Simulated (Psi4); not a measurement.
# H4Hf (HfH4): EOM-CC2/LANL2DZ (core potential, Cartesian functions)

We compute the excited states of H4Hf (HfH4). 

The calculation is run with Psi4 1.11.

### 1 The system as given

H4Hf has 5 atoms, charge 0, and is taken as a singlet. As SMILES, `[H][Hf]([H])([H])[H]`. The shape comes from GFN2-xTB, which is rough for such elements, and wasn't checked as a minimum.

Bond lengths: Hf1–H2 1.864 Å, Hf1–H3 1.863 Å, Hf1–H4 1.864 Å, Hf1–H5 1.864 Å. Angles: H2–Hf1–H3 109.5°, H2–Hf1–H4 109.5°, H2–Hf1–H5 109.4°, H3–Hf1–H4 109.5°, H3–Hf1–H5 109.5°, H4–Hf1–H5 109.5°.

### 2 The excited states at EOM-CC2/LANL2DZ (core potential, Cartesian functions)

Input file input.inp:

```
memory 1600 mb

molecule {
  Hf
  H 1 1.863855
  H 1 1.863273 2 109.47816
  H 1 1.86371 3 109.48494 2 120.01551
  H 1 1.863577 3 109.4548 2 -119.96801
  symmetry c1
}

set reference rhf
set scf_type pk
set num_frozen_docc 0
set roots_per_irrep [3]
set level_shift 0.3
set maxiter 80

e, wfn = properties('eom-cc2/LANL2DZ', properties=['oscillator_strength'], return_wfn=True)
```

Launch:

```
$ psi4 input.inp input.out -n 1
```

input.out:

```text
Psi4 1.11 release

   => Loading Basis Set <=

    Name: LANL2DZ
    Role: ORBITAL
    Keyword: BASIS

    !!!  WARNING: ECP capability is in beta. Please check occupations closely.  !!!

         ---------------------------------------------------------
                                   SCF
                              RHF Reference
                        1 Threads,   1525 MiB Core
         ---------------------------------------------------------

  ==> Geometry <==

    Molecular point group: c1
    Full point group: C1

    Geometry (in Angstrom), charge = 0, multiplicity = 1:

       Center              X                  Y                   Z               Mass
    ------------   -----------------  -----------------  -----------------  -----------------
         HF          -0.000004944187     0.000001948736    -0.000003870432   179.946557000000
         H           -0.000004944187     0.000001948736     1.863851129568     1.007825032230
         H           -0.000004944187     1.756637343890    -0.621307629491     1.007825032230
         H           -1.521351056061    -0.879143773557    -0.621311983174     1.007825032230
         H            1.522243726016    -0.877843464718    -0.620540453619     1.007825032230

  Running in c1 symmetry.

  Rotational constants: A =      1.80640  B =      1.80615  C =      1.80567 [cm^-1]
  Rotational constants: A =  54154.42999  B =  54147.11307  C =  54132.64276 [MHz]
  Nuclear repulsion =   14.673091165623482

  Charge       = 0
  Multiplicity = 1
  Electrons    = 16
  Nalpha       = 8
  Nbeta        = 8

  ==> Algorithm <==

  SCF Algorithm Type is PK.
  DIIS enabled.
  MOM disabled.
  Fractional occupation disabled.
  Guess Type is SAD.
  Energy threshold   = 1.00e-10
  Density threshold  = 1.00e-10
  Integral threshold = 1.00e-12

  ==> Primary Basis <==

  Basis Set: LANL2DZ
    Blend: LANL2DZ
    Number of shells: 16
    Number of basis functions: 32
    Number of Cartesian functions: 32
    Spherical Harmonics?: false
    Max angular momentum: 2

  Core potential: LANL2DZ
    Number of shells: 5
    Number of ECP primitives: 28
    Number of ECP core electrons: 60
    Max angular momentum: 4

  ==> Integral Setup <==

  Using in-core PK algorithm.
   Calculation information:
      Number of atoms:                   5
      Number of AO shells:              16
      Number of primitives:             33
      Number of atomic orbitals:        32
      Number of basis functions:        32

      Integral cutoff                 1.00e-12
      Number of threads:                 1

  Performing in-core PK
  Using 279312 doubles for integral storage.
  We computed 9316 shell quartets total.
  Whereas there are 9316 unique shell quartets.

  ==> DiskJK: Disk-Based J/K Matrices <==

    J tasked:                  Yes
    K tasked:                  Yes
    wK tasked:                  No
    Memory [MiB]:             1144
    Schwarz Cutoff:          1E-12

  Minimum eigenvalue in the overlap matrix is 3.2013988010E-03.
  Reciprocal condition number of the overlap matrix is 6.8035171921E-04.
    Using symmetric orthogonalization.

  ==> Pre-Iterations <==

  SCF Guess: Superposition of Atomic Densities via on-the-fly atomic UHF (no occupation information).

   -------------------------
    Irrep   Nso     Nmo
   -------------------------
     A         32      32
   -------------------------
    Total      32      32
   -------------------------

  ==> Iterations <==

                        Total Energy        Delta E     RMS |[F,P]|

   @RHF iter SAD:   -49.88327650638721   -4.98833e+01   0.00000e+00
   @RHF iter   1:   -50.53432389782967   -6.51047e-01   6.08934e-03 DIIS/ADIIS
   @RHF iter   2:   -50.60139377480635   -6.70699e-02   2.23049e-03 DIIS/ADIIS
   @RHF iter   3:   -50.61396951647197   -1.25757e-02   9.86568e-04 DIIS/ADIIS
   @RHF iter   4:   -50.61757478106420   -3.60526e-03   2.58652e-04 DIIS/ADIIS
   @RHF iter   5:   -50.61783362002767   -2.58839e-04   5.19112e-05 DIIS
   @RHF iter   6:   -50.61784256477403   -8.94475e-06   1.93629e-05 DIIS
   @RHF iter   7:   -50.61784377922133   -1.21445e-06   5.78289e-06 DIIS
   @RHF iter   8:   -50.61784390024528   -1.21024e-07   9.03276e-07 DIIS
   @RHF iter   9:   -50.61784390284738   -2.60211e-09   2.40177e-07 DIIS
   @RHF iter  10:   -50.61784390298676   -1.39380e-10   6.04198e-08 DIIS
   @RHF iter  11:   -50.61784390299981   -1.30456e-11   2.22404e-08 DIIS
   @RHF iter  12:   -50.61784390300183   -2.02505e-12   6.30734e-09 DIIS
   @RHF iter  13:   -50.61784390300197   -1.35003e-13   7.10781e-10 DIIS
   @RHF iter  14:   -50.61784390300194    2.84217e-14   1.36827e-10 DIIS
   @RHF iter  15:   -50.61784390300193    1.42109e-14   3.96450e-11 DIIS
  Energy and wave function converged.

  ==> Post-Iterations <==

    Orbital Energies [Eh]
    ---------------------

    Doubly Occupied:

       1A     -3.078276     2A     -1.733265     3A     -1.733257
       4A     -1.733254     5A     -0.493466     6A     -0.435792
       7A     -0.435737     8A     -0.435713

    Virtual:

       9A      0.027197    10A      0.027205    11A      0.027215
      12A      0.044467    13A      0.044473    14A      0.131924
      15A      0.131926    16A      0.131935    17A      0.181071
[... 4 lines of this table left out ...]
      30A      1.430123    31A      1.916911    32A     20.760422

    Final Occupation by Irrep:
              A
    DOCC [     8 ]
    NA   [     8 ]
    NB   [     8 ]

  @RHF Final Energy:   -50.61784390300193

   => Energetics <=

    Nuclear Repulsion Energy =             14.6730911656234824
    One-Electron Energy =                -110.4243525080885036
    Two-Electron Energy =                  45.1334174394631020
    Total Energy =                        -50.6178439030019263
[... 14 lines left out ...]
 Dipole X            :         -0.0021112            0.0015561           -0.0005551
 Dipole Y            :          0.0010824           -0.0006133            0.0004690
 Dipole Z            :         -0.0019207            0.0012182           -0.0007025
[... 20 lines left out ...]
 OEINTS: Overlap, kinetic, potential, dipole, and quadrupole integrals
[... 61 lines left out ...]
	Frozen core energy     =      0.00000000000000
[... 10 lines left out ...]
	Nuclear Rep. energy          =     14.67309116562348
	SCF energy                   =    -50.61784390300193
	One-electron energy          =   -110.42435250791603
	Two-electron energy          =     45.13341743929060
	Reference energy             =    -50.61784390300195
[... 19 lines left out ...]
    R_Convergence   =     1.0e-07
    E_Convergence   =     1.0e-08
[... 28 lines left out ...]
    Iterations converged.
[... 28 lines left out ...]
    Opposite-spin MP2 correlation energy      =   -0.100729810389042
    Same-spin MP2 correlation energy          =   -0.023602793470734
    Singles MP2 correlation energy            =   -0.000000000000000
    MP2 correlation energy                    =   -0.124332603859776
      * MP2 total energy                      =  -50.742176506861725
    CC2 correlation energy                    =   -0.125738883269819
      * CC2 total energy                      =  -50.743582786271766
[... 92 lines left out ...]
Procedure converged for 3 root(s).
[... 2 lines left out ...]
EOM CC2 R0 for root 0 =  -0.00000000048
EOM CC2 R0 for root 1 =   0.00000000656
EOM CC2 R0 for root 2 =   0.00000000232
[... 1 line left out ...]
Final Energetic Summary for Converged Roots of Irrep A
                     Excitation Energy              Total Energy
[... 1 line left out ...]
EOM State 1      4.798    38694.5   0.1763051819   -50.567277604347
[... 14 lines left out ...]
EOM State 2      4.798    38696.6   0.1763146267   -50.567268159536
[... 14 lines left out ...]
EOM State 3      4.798    38699.1   0.1763261853   -50.567256600970
[... 15 lines left out ...]
	Putting into environment energy for root of R irrep 1 and root 3.
	Putting into environment CURRENT ENERGY:              -50.5672566010
[... 17 lines left out ...]
	Convergence       = 1.0e-04
[... 60 lines left out ...]
	Iterations converged.
[... 49 lines left out ...]
	Iterations converged.
[... 48 lines left out ...]
	Iterations converged.
[... 48 lines left out ...]
	Iterations converged.
[... 19 lines left out ...]
	Projections for excited state, irrep A, root 0:
[... 6 lines left out ...]
	Projections for excited state, irrep A, root 1:
[... 6 lines left out ...]
	Projections for excited state, irrep A, root 2:
[... 45 lines left out ...]
	Dipole Strength          0.00000006
[... 31 lines left out ...]
	Dipole Strength          0.00000023
[... 31 lines left out ...]
	Dipole Strength          0.00000016
[... 22 lines left out ...]
	Rotational Strength (au)                  0.00000561
	Rotational Strength (10^-40 esu^2 cm^2)   0.00264490
Doing transition
Doing transition

	                   Ground State -> Excited State Transitions

	                   Excitation Energy          OS       RS        RS     Einstein A
	State   (eV)    (cm^-1)    (nm)     (au)              (l,au)   (v,au)     (s^-1)
	 1  A   4.798   38694.5   258.4   0.176305   0.0000   0.0000   0.0000  7.613436E+00
	 2  A   4.798   38696.6   258.4   0.176315   0.0000  -0.0000  -0.0000  2.685982E+01
	 3  A   4.798   38699.1   258.4   0.176326   0.0000   0.0000   0.0000  1.900796E+01

Doing transition

	*********************************************************************
	*********************************************************************
	************                                             ************
	************ Excited State-Excited State Transition Data ************
	************                                             ************
	*********************************************************************
	*********************************************************************

	*** Computing <1 A|X{pq}}|2 A> (LEFT) Transition Density ***

		*** LTD Setup complete.
		***...density has been built...
		***...density has been sorted...

	*** Computing <2 A|X{pq}}|1 A> (RIGHT) Transition Density ***

		*** RTD Setup complete.
		***...density has been built...
		***...density has been sorted...

	*** 1A -> 2A transition densities complete.

	Oscillator Strength for 1  A to 2  A
	                              X    	       Y    	       Z
	<0|mu_e|n>               0.21193593 	  0.07364454 	  0.01344547
	<n|mu_e|0>               0.21195713 	  0.07363849 	  0.01344808
	Dipole Strength          0.05052522
	Oscillator Strength      0.00000032
	Einstein A Coefficient   9.11816958e-07
	Einstein B Coefficient   6.14722295e+18

	Length-Gauge Rotational Strength for 1  A to 2  A Transition
	                              X    	       Y    	       Z
	<p|mu_e|q>               0.21193593 	  0.07364454 	  0.01344547
	<q|mu_m|p>              -0.00664071 	  0.07014533 	  0.19892444
	<p|mu_m|q>*             -0.00664116 	  0.07015293 	  0.19892158
	<q|mu_e|p>*              0.21195713 	  0.07363849 	  0.01344808

	Rotational Strength (au)                  0.00643324
	Rotational Strength (10^-40 esu^2 cm^2)   3.03290891

	Velocity-Gauge Rotational Strength for 1  A
	                              X    	       Y    	       Z
	<p|mu_e|q>              -0.00058067 	 -0.00019270 	 -0.00003905
	<q|mu_m|p>              -0.00664071 	  0.07014533 	  0.19892444
	<p|mu_m|q>*             -0.00664116 	  0.07015293 	  0.19892158
	<q|mu_e|p>*              0.00057049 	  0.00020669 	  0.00003415

	Rotational Strength (au)                  0.00395081
	Rotational Strength (10^-40 esu^2 cm^2)   1.86258469

	*** Computing <1 A|X{pq}}|3 A> (LEFT) Transition Density ***

		*** LTD Setup complete.
		***...density has been built...
		***...density has been sorted...

	*** Computing <3 A|X{pq}}|1 A> (RIGHT) Transition Density ***

		*** RTD Setup complete.
		***...density has been built...
		***...density has been sorted...

	*** 1A -> 3A transition densities complete.

	Oscillator Strength for 1  A to 3  A
	                              X    	       Y    	       Z
	<0|mu_e|n>               0.02401669 	  0.07050502 	  0.19918413
	<n|mu_e|0>               0.02401710 	  0.07052090 	  0.19920791
	Dipole Strength          0.04522794
	Oscillator Strength      0.00000063
	Einstein A Coefficient   8.97622761e-06
	Einstein B Coefficient   5.50272239e+18

	Length-Gauge Rotational Strength for 1  A to 3  A Transition
	                              X    	       Y    	       Z
	<p|mu_e|q>               0.02401669 	  0.07050502 	  0.19918413
	<q|mu_m|p>              -0.20979757 	  0.01793379 	 -0.01339666
	<p|mu_m|q>*             -0.20979381 	  0.01793839 	 -0.01339908
	<q|mu_e|p>*              0.02401710 	  0.07052090 	  0.19920791

	Rotational Strength (au)                 -0.00644272
	Rotational Strength (10^-40 esu^2 cm^2)  -3.03737751

	Velocity-Gauge Rotational Strength for 1  A
	                              X    	       Y    	       Z
	<p|mu_e|q>              -0.00006488 	 -0.00019454 	 -0.00054397
	<q|mu_m|p>              -0.20979757 	  0.01793379 	 -0.01339666
	<p|mu_m|q>*             -0.20979381 	  0.01793839 	 -0.01339908
	<q|mu_e|p>*              0.00006563 	  0.00018878 	  0.00053699

	Rotational Strength (au)                 -0.00398888
	Rotational Strength (10^-40 esu^2 cm^2)  -1.88053153

	*** Computing <2 A|X{pq}}|3 A> (LEFT) Transition Density ***

		*** LTD Setup complete.
		***...density has been built...
		***...density has been sorted...

	*** Computing <3 A|X{pq}}|2 A> (RIGHT) Transition Density ***

		*** RTD Setup complete.
		***...density has been built...
		***...density has been sorted...

	*** 2A -> 3A transition densities complete.

	Oscillator Strength for 2  A to 3  A
	                              X    	       Y    	       Z
	<0|mu_e|n>               0.30092781 	 -0.01336254 	 -0.03817226
	<n|mu_e|0>               0.30094280 	 -0.01336213 	 -0.03816899
	Dipole Strength          0.09219761
	Oscillator Strength      0.00000071
	Einstein A Coefficient   3.04965799e-06
	Einstein B Coefficient   1.12173536e+19

	Length-Gauge Rotational Strength for 2  A to 3  A Transition
	                              X    	       Y    	       Z
	<p|mu_e|q>               0.30092781 	 -0.01336254 	 -0.03817226
	<q|mu_m|p>               0.02143752 	  0.19792050 	 -0.06924942
	<p|mu_m|q>*              0.02143604 	  0.19792780 	 -0.06923809
	<q|mu_e|p>*              0.30094280 	 -0.01336213 	 -0.03816899

	Rotational Strength (au)                  0.00644943
	Rotational Strength (10^-40 esu^2 cm^2)   3.04054347

	Velocity-Gauge Rotational Strength for 2  A
	                              X    	       Y    	       Z
	<p|mu_e|q>              -0.00081814 	  0.00003477 	  0.00009839
	<q|mu_m|p>               0.02143752 	  0.19792050 	 -0.06924942
	<p|mu_m|q>*              0.02143604 	  0.19792780 	 -0.06923809
	<q|mu_e|p>*              0.00081976 	 -0.00003892 	 -0.00011111

	Rotational Strength (au)                  0.00392750
	Rotational Strength (10^-40 esu^2 cm^2)   1.85159419

	                   Ground State -> Excited State Transitions

	                   Excitation Energy          OS       RS        RS     Einstein A
	State   (eV)    (cm^-1)    (nm)     (au)              (l,au)   (v,au)     (s^-1)
	 1  A   4.798   38694.5   258.4   0.176305   0.0000   0.0000   0.0000  7.613436E+00
	 2  A   4.798   38696.6   258.4   0.176315   0.0000  -0.0000  -0.0000  2.685982E+01
	 3  A   4.798   38699.1   258.4   0.176326   0.0000   0.0000   0.0000  1.900796E+01

	                   Excited State -> Excited State Transitions

	                        Excitation Energy          OS       RS        RS     Einstein A
	Transition   (eV)    (cm^-1)    (nm)     (au)              (l,au)   (v,au)     (s^-1)
	  1A->2A   0.000       2.1 4824167.7   0.000009   0.0000   0.0064   0.0040  9.118170E-07
	  1A->3A   0.001       4.6 2169334.6   0.000021   0.0000  -0.0064  -0.0040  8.976228E-06
	  2A->3A   0.000       2.5 3941955.5   0.000012   0.0000   0.0064   0.0039  3.049658E-06

    Psi4 run time: 0:00:04.50
```

Run time: 5.7 s. Hardware: 1 thread of Intel Xeon Platinum 8488C (Sapphire Rapids), shared host; peak memory 0.2 GiB.

The roots found:

| excited state | energy (eV) | strength |
| --- | --- | --- |
| 1 | 4.798 | 0.0000 |
| 2 | 4.798 | 0.0000 |
| 3 | 4.798 | 0.0000 |

### 3 Results

Level: EOM-CC2/LANL2DZ (core potential, Cartesian functions).

| quantity | value |
| --- | --- |
| ground-state or mean-field energy | -50.74358 Eh |
| HOMO energy (Hartree–Fock orbitals) | -11.86 eV |
| LUMO energy (Hartree–Fock orbitals) | 0.74 eV |
| HOMO–LUMO gap (Hartree–Fock orbitals) | 12.60 eV |
| T1 diagnostic | 0.010 |
| lowest excitation energy | 4.80 eV |
